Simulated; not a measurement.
# NiO2 (P-3m1): notebook

One crystal, NiO2, is run at these levels: LDA, PBE, PBEsol, RPBE; tasks: band structure.

Program: an electronic-structure code. These are calculated values, not measurements. Logs are shortened: lines on timing, memory, paths and dates and some standing lists are left out, and cuts for length are marked.

## 1. The crystal as given

Symmetry: P-3m1, No. 164, trigonal system. The conventional cell has a = 2.799 Å, b = 2.799 Å, c = 4.618 Å, α = 90.00°, β = 90.00°, γ = 120.00°. Ni (site symmetry -3m) has 6 O at 1.88 Å as nearest neighbours. O (site symmetry 3m) has 3 Ni at 1.88 Å as nearest neighbours.

The cell comes from a database or a generator and needn't be the stable form of this composition.

## 2. Band structure, LDA, collinear spin, ferromagnetic start

The input, input.yaml:

```yaml
crystal:
  lattice:
    - [2.798781865, 0.0, 0.0]
    - [-1.3993909325, 2.4238161948, 0.0]
    - [0.0, 0.0, 4.618273]
  atoms:
    - { symbol: Ni, position: [0.0, 0.0, 0.5], spin: 1.0 }
    - { symbol: O, position: [0.3333333333, 0.6666666667, 0.293961] }
    - { symbol: O, position: [0.6666666667, 0.3333333333, 0.706039] }
hamiltonian:
  xc: lda
  pseudopotentials: { kind: paw }
magnetization:
  spin_polarized: true
kpoints:
  mp_grid: { grid: [8, 8, 5] }
  band_path:
    path:
      - [[0.0, 0.0, 0.0], [0.5, 0.0, 0.0], [0.3333333333, 0.3333333333, 0.0], [0.0, 0.0, 0.0], [0.0, 0.0, 0.5], [0.5, 0.0, 0.5], [0.3333333333, 0.3333333333, 0.5], [0.0, 0.0, 0.5]]
      - [[0.5, 0.0, 0.5], [0.5, 0.0, 0.0]]
      - [[0.3333333333, 0.3333333333, 0.0], [0.3333333333, 0.3333333333, 0.5]]
    npoints: 14
scf:
  occupations: { method: fermi_dirac, width: 0.05 }
  n_extra_bands: 7
output:
  forces: true
  stress: true
  eigenvalues: true
  fatbands: true
  write_density: true
  write_potential: true
  elf: true
  volumetric_format: npy
```

Potentials or basis: built-in PAW.

Command:

```bash
$ dft run input.yaml --threads 2 --pin off --max-ram 5632MiB --backend cpu --events-out ev --progress --plain --runs-dir out
```

Log:

```text
Warning: RAYON_NUM_THREADS=2 ignored (pool sized by the plan → 2); use --threads N
scf.n_extra_bands = 7 over 15 filled bands (N_el = 30.0): the run solves 22 bands
Engine: dft, aarch64-unknown-linux-gnu
Pseudopotentials: kind: paw
Pseudopotential: Ni, paw, valence charge 18, recommended cutoff 420 eV (normal), Ni.paw
Pseudopotential: O, paw, valence charge 6, recommended cutoff 420 eV (normal), O.paw
Functional definition: SPW92
  exchange = slater_x
  correlation = pw_c
Crystal: 3 atoms, lattice volume = 31.329 Å³
Basis set: ecut = 420 eV, 603 PW (Γ)
Bands: 22, of which v1, the nominal top of the filled ones, is band 15 counted from 1 (14 counted from 0)
Symmetry: 12 space group operations
Space group: P-3m1 (ITA 164), of the structure as read, at distance tolerance 3.2e-5 Å
Magnetic group: BNS 164.85 (UNI 1315), of the structure as read, at distance tolerance 3.2e-5 Å
k-points: 40 of 320
Non-local potential: Ni, projectors of the file, l = 0: 3, l = 1: 2, l = 2: 3, l = 3: 1
Non-local potential: O, projectors of the file, l = 0: 2, l = 1: 2, l = 2: 1
PAW form: soft (Blöchl's): semilocal exchange-correlation on the pseudo side does not see the compensation charge
PAW frozen core: Ni, regenerated for the run's functional, and the local potential with it (the file was generated under x = pbe(κ = 0.804, μ = 0.2195149727645171), c = pbe(β = 0.06672455060314922))
PAW frozen core: O, regenerated for the run's functional, and the local potential with it (the file was generated under x = pbe(κ = 0.804, μ = 0.2195149727645171), c = pbe(β = 0.06672455060314922))
PAW one-centre angular grid: Ni, 590 points (default); XC on 64 Gauss nodes
PAW one-centre angular grid: O, 110 points (default); XC on 64 Gauss nodes
Initial density: superposition of atomic densities (chi_scale 0.1, normalization cell, long waves kept (reshape's long-wave potential 0.19 eV rms))
Starting moments: Σ|m| = 1 μB on 1 of 3 sites
Initial wavefunctions: pseudopotential atomic-orbital guess
Functional: x = slater, c = lda
SCF iter   1: F=—  HF=-6880.234522 eV  |F-HF|=—  |Δ(HF+E_count)|=         —  Δρ=1.62e-1 (↑5.35e-2 ↓1.62e-1)  dr2=8.28e0  dr2_m=1.87e0  M=0.000 μB ∫|m|=0.083 μB  β_m=0.30  ethr=3.10e-3  ⟨swp⟩=5.5  Hψ=7668  notcnv=0  defer=5
Mixer restart at iter 1: flushing history
preconditioner: auto → none  [insulator: Δε(μ)=0.847 eV  Ē_g=16.583 eV  σ=0.050 eV  W_gap=1.00  n_scr=8 (ndim 8)  ℏωp=31.1 eV  f_vac=0.147  D(μ)=0.00/eV (n_scr^D=0)  ε∞_Penn≈4.5]
SCF iter   2: F=—  HF=-6882.001878 eV  |F-HF|=—  |Δ(HF+E_count)|=    1.77e0  Δρ=1.27e-1 (↑1.27e-1 ↓4.92e-2)  dr2=3.52e0  dr2_m=9.66e-1  M=0.000 μB ∫|m|=0.056 μB  β_m=0.27  ethr=3.10e-3  ⟨swp⟩=3.9  Hψ=4635  notcnv=0  defer=111
SCF iter   3: F=—  HF=-6880.655475 eV  |F-HF|=—  |Δ(HF+E_count)|=    1.35e0  Δρ=6.49e-2 (↑4.44e-2 ↓6.49e-2)  dr2=4.70e-1  dr2_m=6.50e-1  M=0.000 μB ∫|m|=0.055 μB  β_m=0.35  ethr=3.10e-3  ⟨swp⟩=3.1  Hψ=3735  notcnv=0  defer=106
SCF iter   4: F=—  HF=-6880.885804 eV  |F-HF|=—  |Δ(HF+E_count)|=   2.30e-1  Δρ=2.35e-2 (↑1.56e-2 ↓2.35e-2)  dr2=5.71e-2  dr2_m=9.14e-2  M=0.000 μB ∫|m|=0.026 μB  β_m=0.43  ethr=1.57e-3  ⟨swp⟩=2.1  Hψ=2778  notcnv=0  defer=106
SCF iter   5: F=—  HF=-6880.954336 eV  |F-HF|=—  |Δ(HF+E_count)|=   6.85e-2  Δρ=3.58e-3 (↑2.40e-3 ↓3.58e-3)  dr2=1.11e-3  dr2_m=2.40e-3  M=0.000 μB ∫|m|=0.009 μB  β_m=0.69  ethr=1.90e-4  ⟨swp⟩=2.5  Hψ=2945  notcnv=0  defer=106
SCF iter   6: F=—  HF=-6880.959568 eV  |F-HF|=—  |Δ(HF+E_count)|=   5.23e-3  Δρ=1.28e-3 (↑7.64e-4 ↓1.28e-3)  dr2=9.28e-4  dr2_m=2.00e-5  M=-0.000 μB ∫|m|=0.002 μB  β_m=0.74  ethr=3.71e-6  ⟨swp⟩=2.4  Hψ=3111  notcnv=0  defer=104
SCF iter   7: F=—  HF=-6880.959557 eV  |F-HF|=—  |Δ(HF+E_count)|=   1.10e-5  Δρ=2.58e-4 (↑1.33e-4 ↓2.58e-4)  dr2=3.69e-5  dr2_m=1.20e-6  M=-0.000 μB ∫|m|=0.001 μB  β_m=0.76  ethr=3.09e-6  ⟨swp⟩=1.8  Hψ=1975  notcnv=0  defer=104
SCF iter   8: F=—  HF=-6880.959556 eV  |F-HF|=—  |Δ(HF+E_count)|=   1.19e-6  Δρ=9.68e-5 (↑8.44e-5 ↓9.68e-5)  dr2=4.99e-6  dr2_m=1.50e-7  M=-0.000 μB ∫|m|=0.000 μB  β_m=0.66  ethr=1.23e-7  ⟨swp⟩=2.4  Hψ=2479  notcnv=0  defer=104
SCF iter   9: F=—  HF=-6880.959554 eV  |F-HF|=—  |Δ(HF+E_count)|=   1.98e-6  Δρ=1.99e-5 (↑1.99e-5 ↓9.47e-6)  dr2=1.61e-7  dr2_m=3.15e-8  M=-0.000 μB ∫|m|=0.000 μB  β_m=0.82  ethr=1.66e-8  ⟨swp⟩=2.0  Hψ=2471  notcnv=0  defer=104
SCF iter  10: F=—  HF=-6880.959554 eV  |F-HF|=—  |Δ(HF+E_count)|=   1.17e-7  Δρ=1.22e-5 (↑1.22e-5 ↓6.84e-6)  dr2=7.67e-8  dr2_m=3.11e-9  M=-0.000 μB ∫|m|=0.000 μB  β_m=0.80  ethr=5.36e-10  ⟨swp⟩=2.3  Hψ=2453  notcnv=0  defer=104
SCF iter  11: F=—  HF=-6880.959554 eV  |F-HF|=—  |Δ(HF+E_count)|=   5.90e-9  Δρ=4.87e-6 (↑3.98e-6 ↓4.87e-6)  dr2=1.68e-8  dr2_m=9.16e-11  M=-0.000 μB ∫|m|=0.000 μB  β_m=0.64  ethr=2.56e-10  ⟨swp⟩=2.4  Hψ=2583  notcnv=0  defer=104
SCF iter  12: F=-6880.959554 eV  HF=-6880.959554 eV  |F-HF|=8.09e-11  |Δ(HF+E_count)|=   2.88e-9  Δρ=3.93e-7 (↑3.93e-7 ↓2.78e-7)  dr2=1.15e-10  dr2_m=1.27e-11  M=-0.000 μB ∫|m|=0.000 μB  ethr=5.62e-11  ⟨swp⟩=11.9  Hψ=10600  notcnv=0
SCF 1 converged in 12 iterations: F = -6880.959554 eV  dr2 = 1.15e-10
WARN: the starting moments were not kept: the SCF closed with an absolute magnetisation of 3.2e-6 μB, where they sum to 1 μB in size (1 site). That is at most 0.1 of that sum. Measured as dr2_m measures the in/out step, that magnetisation stands 6.7e-12 eV from none, at or under the dr2_threshold of 1.0e-7 eV: it is no larger than a step whose dr2_m would equal this threshold. The system may hold no moment; this SCF shows only that its start led to no more than that. To try another start: raise the starting moments (crystal.atoms[].spin, magnetization.per_species, magnetization.initial_magnetization, or on a non-collinear deck that types none of these the spinor_matrix: blocks that start its atoms; where the total moment is fixed, keep their sum and leave initial_magnetization as it is; typed ones take the place of any that the run laid by itself, positive ones on a crystal's lanthanoids without a Hubbard term where scf.initial_density.shell_occupations: [] is typed) or, if the notice of its spin-set hold's release reads "site moments contracting" or "site moments show no strong build", lengthen the hold (scf.mixing.spin_hold: { on: { confirm: 4 } }). Each may lead to a state that holds a moment. A second SCF, from the converged charge density, with the starting moments and any scf.initial_density.shell_occupations laid on it anew, would have followed, and was not run: the deck does not ask for one (magnetization.retry_lost_moments is false, the default). To let it run, set magnetization.retry_lost_moments: true and run the deck again, where that key's refused combinations let it; where memory then withholds it, that run's warning says so.
NSCF: frozen V_eff on 129 k-points
SCF converged after 12 iterations
Magnetization: -0.0000 μB (15.0000 up, 15.0000 down)
Absolute magnetization: 0.0000 μB (∫|ρ↑−ρ↓|, with the PAW one-centre terms)
Spin contamination: 0.0000 ħ² per cell (⟨S²⟩ above its minimum at these occupations)
Per-site moments (μB) at R_I (Å): [(1.1563394252935603e-6, 0.7735333730568066), (-8.112430987066923e-7, 0.7735333730568067), (-8.11243098694587e-7, 0.7735333730568066)]
Free energy (F): -6880.959554 eV
Harris-Foulkes:  -6880.959554 eV  (|F-HF|=8.09e-11)
Internal energy: -6880.959543 eV  (E = F + TS)
E sigma→0 (E₀):  -6880.959548 eV
Entropy (-TS):   -0.000012 eV (-0.004 meV/atom)
Fermi energy:    7.402213 eV
--- Per-component energies (eV) ---
  E_band       = -509.608285
  E_kinetic    = 621.221550
  E_local      = -6060.100562  (includes V_loc(G=0)·N_el)
  E_nonlocal   = 728.729447
  E_hartree    = 2535.915136
  E_xc         = -227.746434
  E_vxc        = -293.533849  (∫ρ·V_xc dr)
  E_paw        = -1845.276813  (= ΣΔE_a)
  E_vpaw       = -577.760832  (= ΣTr[D̂ρ^β])
  E_aug_tail   = 0.004745  (compensation charges beyond the density's cutoff)
  E_ewald      = -2634.334574
  E_core_change = 0.627963  (= ΣΔE_core)
  E_smearing   = -0.000012  (= −TS)
  E_closure    = -0.000000  (closes the sum)
  Σ components = -6880.959554   (vs F -6880.959554, Δ=0.00e0)
--- Forces (eV/Å), atoms counted from 1 ---
  atom   1  Ni     0.00000000     0.00000000     0.00000000
  atom   2  O     -0.00000000     0.00000000     0.87342126
  atom   3  O      0.00000000    -0.00000000    -0.87342126
  max |Σ_I F_I| component: 2.22e-16 eV/Å
--- Stress (GPa, compression-positive) ---
      -11.858980      -0.000000       0.000000
        0.000000     -11.858980       0.000000
        0.000000       0.000000     -10.152601
  P = ⅓ Tr σ = -11.2902 GPa (-112.902 kbar)
--- Band table (eV; the first three rows and the last of 80) ---
  k-point 0 ↑: bands = ["-96.4470", "-57.3065", "-57.3065", "-57.0456", "-12.4709", "-9.9490", "1.0794", "1.3900", "1.3900", "4.8342", "4.8342", "5.8329", "5.8329", "6.1580", "6.5373", "9.0758", "9.0758", "14.3834", "17.7879", "21.4760", "26.4728", "26.4728"]
  k-point 1 ↑: bands = ["-96.4470", "-57.3065", "-57.3065", "-57.0456", "-12.4326", "-10.0195", "1.3016", "1.3928", "1.3928", "4.8331", "4.8331", "5.6288", "5.8195", "5.8195", "6.7374", "9.0897", "9.0897", "14.8541", "17.6616", "21.2148", "26.4740", "26.4740"]
  k-point 2 ↑: bands = ["-96.4470", "-57.3065", "-57.3065", "-57.0456", "-12.3662", "-10.1368", "1.3979", "1.3979", "1.7364", "4.8316", "4.8316", "4.9321", "5.7986", "5.7986", "6.8464", "9.1131", "9.1131", "15.9597", "17.0735", "20.8358", "26.4866", "26.4866"]
  k-point 39 ↓: bands = ["-96.4417", "-57.3494", "-57.3354", "-57.0372", "-10.3784", "-10.3132", "0.9402", "1.2871", "2.2539", "3.2320", "3.4478", "4.2292", "5.2169", "5.9800", "6.2286", "8.4384", "8.5060", "19.8869", "21.0135", "21.8599", "22.5948", "22.9561"]
```

Run time: 6 s. Hardware: 2 threads of Arm Neoverse V1, shared host; peak memory 0.32 GiB.

What came out:

```
Free energy             : -6880.9596 eV
Pressure                : -11.3 GPa
Largest force           : 0.873 eV/Å
Band gap on the k mesh  : 0.88 eV, indirect (least direct gap 1.12 eV)
Band gap along the path : 0.98 eV, indirect (least direct gap 1.24 eV)
Net moment              : 0.00 μB per cell
Absolute moment         : 0.00 μB per cell
```

Forces on the atoms (eV/Å):
```
Ni   0.000  0.000  0.000
O    0.000  0.000  0.873
O    0.000  0.000 -0.873
```

Stress tensor (GPa, compression positive):
```
-11.86   0.00   0.00
  0.00 -11.86   0.00
  0.00   0.00 -10.15
```

Levels at the corners of the path, in eV from the valence-band top:
Spin up:
```csv
point,band 13,band 14,band 15,band 16,band 17,band 18
Γ,-1.13,-0.81,-0.43,2.11,2.11,7.42
M,-1.72,-1.67,-1.02,1.49,2.06,12.19
K,-1.80,-0.73,-0.73,1.21,1.21,13.58
Γ,-1.13,-0.81,-0.43,2.11,2.11,7.42
A,-1.17,-1.17,-0.11,2.15,2.15,9.57
L,-1.70,-1.63,-1.10,1.50,1.97,11.41
H,-1.79,-0.84,-0.84,1.51,1.51,13.21
A,-1.17,-1.17,-0.11,2.15,2.15,9.57
L,-1.70,-1.63,-1.10,1.50,1.97,11.41
M,-1.72,-1.67,-1.02,1.49,2.06,12.19
K,-1.80,-0.73,-0.73,1.21,1.21,13.58
H,-1.79,-0.84,-0.84,1.51,1.51,13.21
```
Spin down:
| point | band 13 | band 14 | band 15 | band 16 | band 17 | band 18 |
| --- | --- | --- | --- | --- | --- | --- |
| Γ | -1.13 | -0.81 | -0.43 | 2.11 | 2.11 | 7.42 |
| M | -1.72 | -1.67 | -1.02 | 1.49 | 2.06 | 12.19 |
| K | -1.80 | -0.73 | -0.73 | 1.21 | 1.21 | 13.58 |
| Γ | -1.13 | -0.81 | -0.43 | 2.11 | 2.11 | 7.42 |
| A | -1.17 | -1.17 | -0.11 | 2.15 | 2.15 | 9.57 |
| L | -1.70 | -1.63 | -1.10 | 1.50 | 1.97 | 11.41 |
| H | -1.79 | -0.84 | -0.84 | 1.51 | 1.51 | 13.21 |
| A | -1.17 | -1.17 | -0.11 | 2.15 | 2.15 | 9.57 |
| L | -1.70 | -1.63 | -1.10 | 1.50 | 1.97 | 11.41 |
| M | -1.72 | -1.67 | -1.02 | 1.49 | 2.06 | 12.19 |
| K | -1.80 | -0.73 | -0.73 | 1.21 | 1.21 | 13.58 |
| H | -1.79 | -0.84 | -0.84 | 1.51 | 1.51 | 13.21 |

Caveat: the pressure holds a Pulay correction of +1.2 GPa for the finite cutoff; the PAW data sets come from PBE, with cores solved anew for the run's functional, which leaves a small shift of forces and pressure; the starting moments weren't kept. LDA gaps usually lie below the measured ones, often by a third to a half.

(Continued in part 2 of 3.)
